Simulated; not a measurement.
# Al2GaSb3: further runs on a relaxed guess, part 3 of 3

The task, for Al2GaSb3: compute bands, density of states and charges, tighten the relaxation and compute its phonons.

DFT PBE, scalar-relativistic, plane waves, PAW. The steps go on from the part before.

**6. Force constants and dispersion**

The input, input.yaml:

```yaml
crystal:
  lattice:
    - [-2.2000786629, 2.2000786629, 9.3290544054]
    - [2.2000786629, -2.2000786629, 9.3290544054]
    - [2.2000786629, 2.2000786629, -9.3290544054]
  atoms:
    - { symbol: Al, position: [0.6664847463, 0.6664847463, 0.0] }
    - { symbol: Al, position: [0.3335152537, 0.3335152537, 0.0] }
    - { symbol: Ga, position: [0.0, 0.0, 0.0] }
    - { symbol: Sb, position: [0.25, 0.75, 0.5] }
    - { symbol: Sb, position: [0.9167552518, 0.4167552518, 0.5] }
    - { symbol: Sb, position: [0.5832447482, 0.0832447482, 0.5] }
basis:
  ecutwfc: 420
kpoints:
  mp_grid: { grid: [10, 10, 10] }
hamiltonian:
  xc: pbe
scf:
  occupations: { method: fixed }
output:
  eigenvalues: true
phonons:
  method: dfpt
  dielectric: true
  rigid_motions: translations
  eigenvectors: true
  qmesh: [2, 2, 2]
  temperatures: { t_max: 1000, t_step: 100 }
  qpath:
    path:
      - [[0.0, 0.0, 0.0], [0.0, 0.0, 0.5], [0.25, 0.25, 0.25], [0.0, 0.5, 0.0], [0.0, 0.0, 0.0], [0.5, 0.5, -0.5], [0.26390405, 0.73609595, -0.26390405]]
      - [[-0.26390405, 0.26390405, 0.26390405], [0.0, 0.0, 0.0]]
      - [[0.0, 0.0, 0.5], [-0.02780809, 0.02780809, 0.5]]
      - [[0.5, 0.5, -0.02780809], [0.5, 0.5, -0.5]]
    npoints: 8
```

Command:

```console
$ dft run input.yaml --threads 4 --pin off --max-ram 8192MiB --backend cpu --events-out ev --progress --plain --runs-dir out
```

Standard output:

```text
Warning: phonons: the dynamical matrix that this run interpolates holds no multipole term above the dipole-dipole one, and a site of this crystal is no centre of inversion, so its interpolated transverse optical and acoustic branches and sound speeds can stay off near Gamma, and the density of states and the thermodynamics with them. What a run solves at a wave vector of phonons.qpoints, Gamma apart, where the deck admits one, is free of this, and under fd what a larger phonons.supercell samples
Warning: RAYON_NUM_THREADS=4 ignored (pool sized by the plan → 4); use --threads N
Engine: dft, aarch64-unknown-linux-gnu
Pseudopotentials: kind: paw
Pseudopotential: Al, paw, valence charge 3, recommended cutoff 420 eV (normal), Al.paw
Pseudopotential: Ga, paw, valence charge 13, recommended cutoff 420 eV (normal), Ga.paw
Pseudopotential: Sb, paw, valence charge 15, recommended cutoff 420 eV (normal), Sb.paw
Functional definition: PBE
  parameter kappa = 0.804
  parameter beta = 0.06672455060314922
  exchange = pbe_x(kappa = kappa, mu = beta*pi^2/3)
  correlation = pbe_c(beta = beta)
Crystal: 6 atoms, lattice volume = 180.623 Å³
Basis set: ecut = 420 eV, 3591 PW (Γ), exchange–correlation on 144×144×144 points (8 copies of the dense FFT grid, shifted against one another)
Bands: 39, of which v1, the nominal top of the filled ones, is band 32 counted from 1 (31 counted from 0)
Symmetry: 8 space group operations
k-points: 504 of 1000 (irreducible under 1 space group operation, time reversal used)
Non-local potential: Al, projectors of the file, l = 0: 2, l = 1: 2, l = 2: 1
Non-local potential: Ga, projectors of the file, l = 0: 2, l = 1: 2, l = 2: 3, l = 3: 1
Non-local potential: Sb, projectors of the file, l = 0: 2, l = 1: 2, l = 2: 2, l = 3: 2
PAW form: soft (Blöchl's): semilocal exchange-correlation on the pseudo side does not see the compensation charge
PAW one-centre angular grid: Al, 110 points (default); XC on 64 Gauss nodes
PAW one-centre angular grid: Ga, 590 points (default); XC on 64 Gauss nodes
PAW one-centre angular grid: Sb, 590 points (default); XC on 64 Gauss nodes
Initial density: superposition of atomic densities (neutral atoms: chi_scale 0, normalization atom), corrected by the library's trained network
Initial wavefunctions: pseudopotential atomic-orbital guess
Functional: x = pbe(κ = 0.804, μ = 0.2195149727645171), c = pbe(β = 0.06672455060314922)
SCF iter   1: F=—  HF=-24312.506451 eV  |F-HF|=—  |Δ(HF+E_count)|=         —  Δρ=1.63e-3  dr2=1.08e-2  ethr=1.77e-3  ⟨swp⟩=5.0  Hψ=68905  notcnv=0  defer=2216
preconditioner: auto → Resta (q_TF=auto, 2.295 Å⁻¹)  ε∞=3.4  [insulator: Δε(μ)=0.598 eV  Ē_g=10.471 eV  n_scr=42 (ndim 8)  ℏωp=16.1 eV  f_vac=0.041  ε∞_Penn≈3.4]
SCF iter   2: F=—  HF=-24312.502069 eV  |F-HF|=—  |Δ(HF+E_count)|=   4.38e-3  Δρ=9.48e-4  dr2=3.62e-3  ethr=1.68e-5  ⟨swp⟩=2.2  Hψ=33384  notcnv=0  defer=2520
SCF iter   3: F=—  HF=-24312.502241 eV  |F-HF|=—  |Δ(HF+E_count)|=   1.72e-4  Δρ=5.78e-4  dr2=4.15e-4  ethr=5.66e-6  ⟨swp⟩=2.0  Hψ=28335  notcnv=0  defer=2520
SCF iter   4: F=—  HF=-24312.501977 eV  |F-HF|=—  |Δ(HF+E_count)|=   2.64e-4  Δρ=1.73e-4  dr2=9.97e-5  ethr=6.48e-7  ⟨swp⟩=2.0  Hψ=28092  notcnv=0  defer=2520
SCF iter   5: F=—  HF=-24312.502030 eV  |F-HF|=—  |Δ(HF+E_count)|=   5.24e-5  Δρ=8.14e-5  dr2=2.15e-5  ethr=1.56e-7  ⟨swp⟩=2.0  Hψ=29829  notcnv=0  defer=1377
SCF iter   6: F=—  HF=-24312.502057 eV  |F-HF|=—  |Δ(HF+E_count)|=   2.72e-5  Δρ=2.82e-5  dr2=1.43e-6  ethr=3.36e-8  ⟨swp⟩=2.0  Hψ=27309  notcnv=0  defer=1073
SCF iter   7: F=—  HF=-24312.502063 eV  |F-HF|=—  |Δ(HF+E_count)|=   6.34e-6  Δρ=7.60e-6  dr2=1.34e-7  ethr=2.23e-9  ⟨swp⟩=2.0  Hψ=34869  notcnv=0  defer=948
SCF iter   8: F=—  HF=-24312.502063 eV  |F-HF|=—  |Δ(HF+E_count)|=   1.65e-7  Δρ=2.35e-6  dr2=1.85e-8  ethr=2.10e-10  ⟨swp⟩=2.0  Hψ=34869  notcnv=0  defer=948
SCF iter   9: F=—  HF=-24312.502063 eV  |F-HF|=—  |Δ(HF+E_count)|=   1.52e-8  Δρ=5.25e-7  dr2=9.55e-10  ethr=2.89e-11  ⟨swp⟩=2.0  Hψ=34869  notcnv=0  defer=948
SCF iter  10: F=-24312.502063 eV  HF=-24312.502063 eV  |F-HF|=8.00e-11  |Δ(HF+E_count)|=   2.22e-9  Δρ=1.26e-7  dr2=4.89e-11  ethr=1.00e-12  ⟨swp⟩=13.7  Hψ=136301  notcnv=0
SCF 1 converged in 10 iterations: F = -24312.502063 eV  dr2 = 4.89e-11
NSCF: frozen V_eff on 4 k-points
DFPT response loops at Γ: preconditioner auto → Resta (q_TF=auto, 2.295 Å⁻¹)  ε∞=10.0 (no band partly filled); β = 1.00, the filter's whole step (`scf.mixing.beta` (0.50) is not read by the response loops at its default; to damp them type it under 1.00, their step now; it binds the ground state too); Broyden in place of MSR1
WARN: field response: the 10×10×10 k-mesh looks too coarse for the field response at k = (0.0000, 0.0000, 0.0000), direct gap 0.601 eV: take ε∞, Z* and everything formed from them as unconverged in the mesh. The response there varies over an interband length of 5.25 Å as this mesh's differences read it, which a coarse mesh reads short; the mesh's real-space period, 44.0 Å, is under 14 times that, 73.5 Å: for the points inside a basis there was no room: the run's memory limit does not hold the making of the basis; else type a denser kpoints.mp_grid, and compare
the response loops of the zone centre start from zero, take more passes and end by a threshold: the memory limit or budget leaves too little room for the subspace of the ground state's own states beside the solves, or none could be made (phonons.method)
```

It took 42 min on 4 threads of Arm Neoverse V2, shared host.

It was stopped at the time limit.

**7. Zone-centre modes**

input.yaml: that of step 6 with these lines changed.

```diff
@@ -27,10 +27 @@
   eigenvectors: true
-  qmesh: [2, 2, 2]
-  temperatures: { t_max: 1000, t_step: 100 }
-  qpath:
-    path:
-      - [[0.0, 0.0, 0.0], [0.0, 0.0, 0.5], [0.25, 0.25, 0.25], [0.0, 0.5, 0.0], [0.0, 0.0, 0.0], [0.5, 0.5, -0.5], [0.26390405, 0.73609595, -0.26390405]]
-      - [[-0.26390405, 0.26390405, 0.26390405], [0.0, 0.0, 0.0]]
-      - [[0.0, 0.0, 0.5], [-0.02780809, 0.02780809, 0.5]]
-      - [[0.5, 0.5, -0.02780809], [0.5, 0.5, -0.5]]
-    npoints: 8
```

Command:

```console
$ dft run input.yaml --threads 4 --pin off --max-ram 8192MiB --backend cpu --events-out ev --progress --plain --runs-dir out
```

Standard output:

```text
Warning: RAYON_NUM_THREADS=4 ignored (pool sized by the plan → 4); use --threads N
[... 10 set-up lines as earlier in the session ...]
Crystal: 6 atoms, lattice volume = 180.623 Å³
Basis set: ecut = 420 eV, 3591 PW (Γ), exchange–correlation on 144×144×144 points (8 copies of the dense FFT grid, shifted against one another)
Bands: 39, of which v1, the nominal top of the filled ones, is band 32 counted from 1 (31 counted from 0)
[... 1 set-up line as earlier in the session ...]
k-points: 504 of 1000 (irreducible under 1 space group operation, time reversal used)
[... 10 set-up lines as earlier in the session ...]
SCF iter   1: F=—  HF=-24312.506451 eV  |F-HF|=—  |Δ(HF+E_count)|=         —  Δρ=1.63e-3  dr2=1.08e-2  ethr=1.77e-3  ⟨swp⟩=5.0  Hψ=68905  notcnv=0  defer=2216
preconditioner: auto → Resta (q_TF=auto, 2.295 Å⁻¹)  ε∞=3.4  [insulator: Δε(μ)=0.598 eV  Ē_g=10.471 eV  n_scr=42 (ndim 8)  ℏωp=16.1 eV  f_vac=0.041  ε∞_Penn≈3.4]
SCF iter   2: F=—  HF=-24312.502069 eV  |F-HF|=—  |Δ(HF+E_count)|=   4.38e-3  Δρ=9.48e-4  dr2=3.62e-3  ethr=1.68e-5  ⟨swp⟩=2.2  Hψ=33384  notcnv=0  defer=2520
SCF iter   3: F=—  HF=-24312.502241 eV  |F-HF|=—  |Δ(HF+E_count)|=   1.72e-4  Δρ=5.78e-4  dr2=4.15e-4  ethr=5.66e-6  ⟨swp⟩=2.0  Hψ=28335  notcnv=0  defer=2520
SCF iter   4: F=—  HF=-24312.501977 eV  |F-HF|=—  |Δ(HF+E_count)|=   2.64e-4  Δρ=1.73e-4  dr2=9.97e-5  ethr=6.48e-7  ⟨swp⟩=2.0  Hψ=28092  notcnv=0  defer=2520
SCF iter   5: F=—  HF=-24312.502030 eV  |F-HF|=—  |Δ(HF+E_count)|=   5.24e-5  Δρ=8.14e-5  dr2=2.15e-5  ethr=1.56e-7  ⟨swp⟩=2.0  Hψ=29829  notcnv=0  defer=1377
SCF iter   6: F=—  HF=-24312.502057 eV  |F-HF|=—  |Δ(HF+E_count)|=   2.72e-5  Δρ=2.82e-5  dr2=1.43e-6  ethr=3.36e-8  ⟨swp⟩=2.0  Hψ=27309  notcnv=0  defer=1073
SCF iter   7: F=—  HF=-24312.502063 eV  |F-HF|=—  |Δ(HF+E_count)|=   6.34e-6  Δρ=7.60e-6  dr2=1.34e-7  ethr=2.23e-9  ⟨swp⟩=2.0  Hψ=34869  notcnv=0  defer=948
SCF iter   8: F=—  HF=-24312.502063 eV  |F-HF|=—  |Δ(HF+E_count)|=   1.65e-7  Δρ=2.35e-6  dr2=1.85e-8  ethr=2.10e-10  ⟨swp⟩=2.0  Hψ=34869  notcnv=0  defer=948
SCF iter   9: F=—  HF=-24312.502063 eV  |F-HF|=—  |Δ(HF+E_count)|=   1.52e-8  Δρ=5.25e-7  dr2=9.55e-10  ethr=2.89e-11  ⟨swp⟩=2.0  Hψ=34869  notcnv=0  defer=948
SCF iter  10: F=-24312.502063 eV  HF=-24312.502063 eV  |F-HF|=8.00e-11  |Δ(HF+E_count)|=   2.22e-9  Δρ=1.26e-7  dr2=4.89e-11  ethr=1.00e-12  ⟨swp⟩=13.7  Hψ=136301  notcnv=0
SCF 1 converged in 10 iterations: F = -24312.502063 eV  dr2 = 4.89e-11
NSCF: frozen V_eff on 4 k-points
DFPT response loops at Γ: preconditioner auto → Resta (q_TF=auto, 2.295 Å⁻¹)  ε∞=10.0 (no band partly filled); β = 1.00, the filter's whole step (`scf.mixing.beta` (0.50) is not read by the response loops at its default; to damp them type it under 1.00, their step now; it binds the ground state too); Broyden in place of MSR1
WARN: field response: the 10×10×10 k-mesh looks too coarse for the field response at k = (0.0000, 0.0000, 0.0000), direct gap 0.601 eV: take ε∞, Z* and everything formed from them as unconverged in the mesh. The response there varies over an interband length of 5.25 Å as this mesh's differences read it, which a coarse mesh reads short; the mesh's real-space period, 44.0 Å, is under 14 times that, 73.5 Å: for the points inside a basis there was no room: the run's memory limit does not hold the making of the basis; else type a denser kpoints.mp_grid, and compare
the response loops of the zone centre start from zero, take more passes and end by a threshold: the memory limit or budget leaves too little room for the subspace of the ground state's own states beside the solves, or none could be made (phonons.method)
```

Wall time 14 min (4 threads of Arm Neoverse V2, shared host).

Time ran out before the run ended; nothing from it is used below.

**8. Summary of results**

This closing draws on all 3 parts.

| quantity | value |
| --- | --- |
| gap | 0.60 eV, direct on the path |
| Bader charges | Al +1.63, Ga +0.34, Sb -1.63 to -0.99 e |

It has a gap of 0.60 eV, with the valence top at Γ and the conduction bottom at Γ on the path. Of the projected weight, the top eV of the valence band is Sb 5p (72 %), and the lowest eV of the conduction band Sb 5p (31 %) and Al 3p (19 %). By Bader's charges (1.6 e at most) the bonding is polar. These runs have no spin-orbit coupling; with Sb it would split and shift bands.
